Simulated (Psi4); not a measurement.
**Cl2Mn (MnCl2): UTPSSh/def2-TZVP**

Aim: the energy change on altering one bond length of Cl2Mn (MnCl2) at UTPSSh/def2-TZVP, from 2 runs. Input form: a Python script.

Program for the calculation: Psi4 1.11.

## 1. The structure to begin with

Cl2Mn: 3 atoms, total charge 0, spin state sextet. SMILES: `[Cl][Mn][Cl]`. The shape comes from GFN2-xTB, which is rough for such elements, and wasn't checked as a minimum.

Bond lengths: Mn1–Cl2 1.976 Å, Mn1–Cl3 1.975 Å. Angles: Cl2–Mn1–Cl3 179.4°.

## 2. Energy and gradient at UTPSSh/def2-TZVP

The input, calc.py:

```python
import psi4

psi4.set_memory('1600 MB')
psi4.set_num_threads(1)
psi4.set_output_file('output.dat', False)

geom = psi4.geometry("""
0 6
Mn    -0.006010    -0.003470    -0.000290
Cl    -0.011780    -0.016540     1.975390
Cl     0.017790     0.020000    -1.975100
symmetry c1
""")

options = {'basis': 'def2-TZVP', 'reference': 'uks', 'puream': True, 'e_convergence': 1e-09, 'd_convergence': 1e-08, 'scf_type': 'pk', 'dft_radial_points': 99, 'dft_spherical_points': 590, 'maxiter': 200}
psi4.set_options(options)

result, w = psi4.gradient('TPSSH', molecule=geom, return_wfn=True)
psi4.oeprop(w, 'MULLIKEN_CHARGES', 'MAYER_INDICES', 'QUADRUPOLE')
print('gradient / Eh bohr^-1')
print(result.np.round(6))
print(f'energy = {w.energy():.10f} Eh')
for k, v in sorted(psi4.core.scalar_variables().items()):
    print(f'{k:45s} {v:18.10f}')
```

The run is started by

```sh
python calc.py
```

output.dat:

```text
Psi4 1.11 release

gradient() will perform analytic gradient computation.

   => Loading Basis Set <=

    Name: DEF2-TZVP
    Role: ORBITAL
    Keyword: BASIS

         ---------------------------------------------------------
                                   SCF
                              UKS Reference
                        1 Threads,   1525 MiB Core
         ---------------------------------------------------------

  ==> Geometry <==

    Molecular point group: c1
    Full point group: Cs

    Geometry (in Angstrom), charge = 0, multiplicity = 6:

[... 140 lines left out ...]
   @UKS iter   3: -2066.54115462679965   -6.60909e+01   3.16069e-02 DIIS/ADIIS
[... 5 lines left out ...]
   @UKS iter   9: -2071.59387283690376   -2.37271e-03   3.14847e-04 DIIS/ADIIS
[... 5 lines left out ...]
   @UKS iter  15: -2071.59428962909169   -1.38334e-09   8.58985e-08 DIIS
[... 13 lines left out ...]
   @S^2 Observed:                8.762700381E+00
[... 50 lines left out ...]
    One-Electron Energy =               -3389.0014441107532548
[... 28 lines left out ...]
 Dipole X            :          0.0322339           -0.0188124            0.0134215
[... 117 lines left out ...]
 Dipole Z            :         -0.0000000           -0.0000000           -0.0000000
[... 14 lines left out ...]
       3    CL     8.78047  8.65121  0.12926 -0.43168

   Total alpha = 32.00000, Total beta = 27.00000, Total charge =  0.00000

  Mayer Bond Indices:

  Total Bond Index:
  Irrep: 1 Size: 3 x 3

                 1                   2                   3

    1     0.00000000000000     1.05492323282906     1.05515523148114
    2     1.05492323282906     0.00000000000000     0.06033498155950
    3     1.05515523148114     0.06033498155950     0.00000000000000

  Alpha Contribution:
  Irrep: 1 Size: 3 x 3

                 1                   2                   3

    1     0.00000000000000     0.46740270915025     0.46743502512427
    2     0.46740270915025     0.00000000000000     0.02274279944700
    3     0.46743502512427     0.02274279944700     0.00000000000000

  Beta Contribution:
  Irrep: 1 Size: 3 x 3

                 1                   2                   3

    1     0.00000000000000     0.58752052367880     0.58772020635687
    2     0.58752052367880     0.00000000000000     0.03759218211249
    3     0.58772020635687     0.03759218211249     0.00000000000000

  Atomic Valences:

 #  #
 Irrep: 1
      1:    2.110078464310193
      2:    1.115258214388552
      3:    1.115490213040632
```

The script printed:

```text
gradient / Eh bohr^-1
[[-0.000791 -0.000366  0.      ]
 [-0.000584 -0.087997  0.      ]
 [ 0.001377  0.088363  0.      ]]
energy = -2071.5942896291 Eh
CURRENT ENERGY                                  -2071.5942896291
CURRENT REFERENCE ENERGY                        -2071.5942896291
DD SOLVATION ENERGY                                 0.0000000000
DFT FUNCTIONAL TOTAL ENERGY                     -2071.5942896291
DFT TOTAL ENERGY                                -2071.5942896291
DFT VV10 ENERGY                                     0.0000000000
DFT XC ENERGY                                     -98.2554556438
GRID ELECTRONS ALPHA                               31.9999996892
GRID ELECTRONS BETA                                26.9999996621
GRID ELECTRONS TOTAL                               58.9999993513
NUCLEAR REPULSION ENERGY                          266.4091038199
ONE-ELECTRON ENERGY                             -3389.0014441108
PCM POLARIZATION ENERGY                             0.0000000000
PE ENERGY                                           0.0000000000
SCF ITERATION ENERGY                            -2071.5942896291
SCF ITERATIONS                                     17.0000000000
SCF TOTAL ENERGY                                -2071.5942896291
TWO-ELECTRON ENERGY                              1149.2535063055
XC GRID RADIAL POINTS                              99.0000000000
XC GRID SPHERICAL POINTS                          590.0000000000
XC GRID TOTAL POINTS                           165858.0000000000
```

Run time: 1.8 min. Hardware: 1 thread of Intel Xeon Platinum 8259CL at 2.50GHz (Skylake/Cascade Lake), shared host; peak memory 0.74 GiB.

## 3. The distorted shape at the same level

The input, job.py:

```python
import psi4

psi4.set_memory(1600000000)
psi4.set_num_threads(1)
psi4.core.set_output_file('output.dat', False)

molecule = psi4.geometry("""
0 6
Mn    -0.025050    -0.022246     1.579591
Cl    -0.030820    -0.035316     3.555271
Cl     0.017790     0.020000    -1.975100
symmetry c1
no_reorient
no_com
""")

options = {'basis': 'def2-TZVP', 'reference': 'uks', 'puream': True, 'e_convergence': 1e-09, 'd_convergence': 1e-08, 'scf_type': 'pk', 'dft_radial_points': 99, 'dft_spherical_points': 590, 'maxiter': 200}
psi4.set_options(options)

E, wfn = psi4.gradient("tpssh", molecule=molecule, return_wfn=True)
psi4.oeprop(wfn, "QUADRUPOLE", "MAYER_INDICES", "WIBERG_LOWDIN_INDICES")
print('gradient / Eh bohr^-1')
print(E.np.round(6))
print(f'energy = {wfn.energy():.10f} Eh')
```

The run is started by

```sh
python job.py
```

output.dat:

```text
gradient() will perform analytic gradient computation.

   => Loading Basis Set <=

    Name: DEF2-TZVP
    Role: ORBITAL
    Keyword: BASIS

         ---------------------------------------------------------
                                   SCF
                              UKS Reference
                        1 Threads,   1525 MiB Core
         ---------------------------------------------------------

  ==> Geometry <==

    Molecular point group: c1
    Full point group: C1

    Geometry (in Angstrom), charge = 0, multiplicity = 6:

[... 140 lines left out ...]
   @UKS iter   3: -2058.14270704474393   -1.06662e+02   3.64355e-02 ADIIS/DIIS
[... 6 lines left out ...]
   @UKS iter  10: -2071.16424858475148   -2.34908e-01   5.32287e-03 ADIIS/DIIS
[... 6 lines left out ...]
   @UKS iter  17: -2071.50351456751923   -8.83547e-06   7.73859e-06 DIIS
[... 6 lines left out ...]
  Energy and wave function converged.
[... 56 lines left out ...]
  @UKS Final Energy: -2071.50351563593176
[... 9 lines left out ...]
    Total Energy =                      -2071.5035156359317625
[... 141 lines left out ...]
 Dipole Z            :       -122.5198835          125.3883967            2.8685132
[... 44 lines left out ...]
      1:    1.802234180562777
      2:    1.185754055989939
      3:    0.679412437509759

  Wiberg Bond Indices using Orthogonal Lowdin Orbitals:

  Total Bond Index:
  Irrep: 1 Size: 3 x 3

                 1                   2                   3

    1     0.00000000000000     2.09798827245696     0.69907786017961
    2     2.09798827245696     0.00000000000000     0.04564822405168
    3     0.69907786017961     0.04564822405168     0.00000000000000

  Alpha Contribution:
  Irrep: 1 Size: 3 x 3

                 1                   2                   3

    1     0.00000000000000     0.95586568846231     0.45462863513961
    2     0.95586568846231     0.00000000000000     0.03193698760244
    3     0.45462863513961     0.03193698760244     0.00000000000000

  Beta Contribution:
  Irrep: 1 Size: 3 x 3

                 1                   2                   3

    1     0.00000000000000     1.14212258399465     0.24444922503999
    2     1.14212258399465     0.00000000000000     0.01371123644923
    3     0.24444922503999     0.01371123644923     0.00000000000000

  Atomic Valences:

 #  #
 Irrep: 1
      1:    2.797066132636562
      2:    2.143636496508634
      3:    0.744726084231285
```

The script printed:

```text
gradient / Eh bohr^-1
[[-0.000686 -0.00093   0.108316]
 [ 0.000254  0.000514 -0.074404]
 [ 0.00043   0.000415 -0.033886]]
energy = -2071.5035156359 Eh
```

It took 2.3 min on 1 thread of Intel Xeon Platinum 8259CL at 2.50GHz (Skylake/Cascade Lake), shared host; peak memory 0.74 GiB.

## 4. Summary of results

Level: UTPSSh/def2-TZVP.

```
                                                           quantity           value
                                          first shape: total energy  -2071.59429 Eh
                                         first shape: dipole moment          0.03 D
                    first shape: HOMO energy (highest over α and β)        -7.15 eV
                     first shape: LUMO energy (lowest over α and β)        -3.50 eV
                                                  first shape: ⟨S²⟩           8.763
                              first shape: largest force on an atom      4.544 eV/Å
                                      distorted shape: total energy  -2071.50352 Eh
                                     distorted shape: dipole moment          7.29 D
                distorted shape: HOMO energy (highest over α and β)        -5.99 eV
                 distorted shape: LUMO energy (lowest over α and β)        -4.86 eV
                                              distorted shape: ⟨S²⟩           8.847
                          distorted shape: largest force on an atom      5.570 eV/Å
energy change with the Mn1–Cl3 bond stretched from 1.975 to 3.555 Å        2.470 eV
```

With the Mn1–Cl3 bond stretched from 1.975 to 3.555 Å the energy rises by 2.47 eV (238 kJ/mol). The first shape isn't relaxed at this level, so the change isn't measured from a minimum. The largest force (first shape) is 4.54 eV/Å: the shape isn't a stationary point for this species at this level.
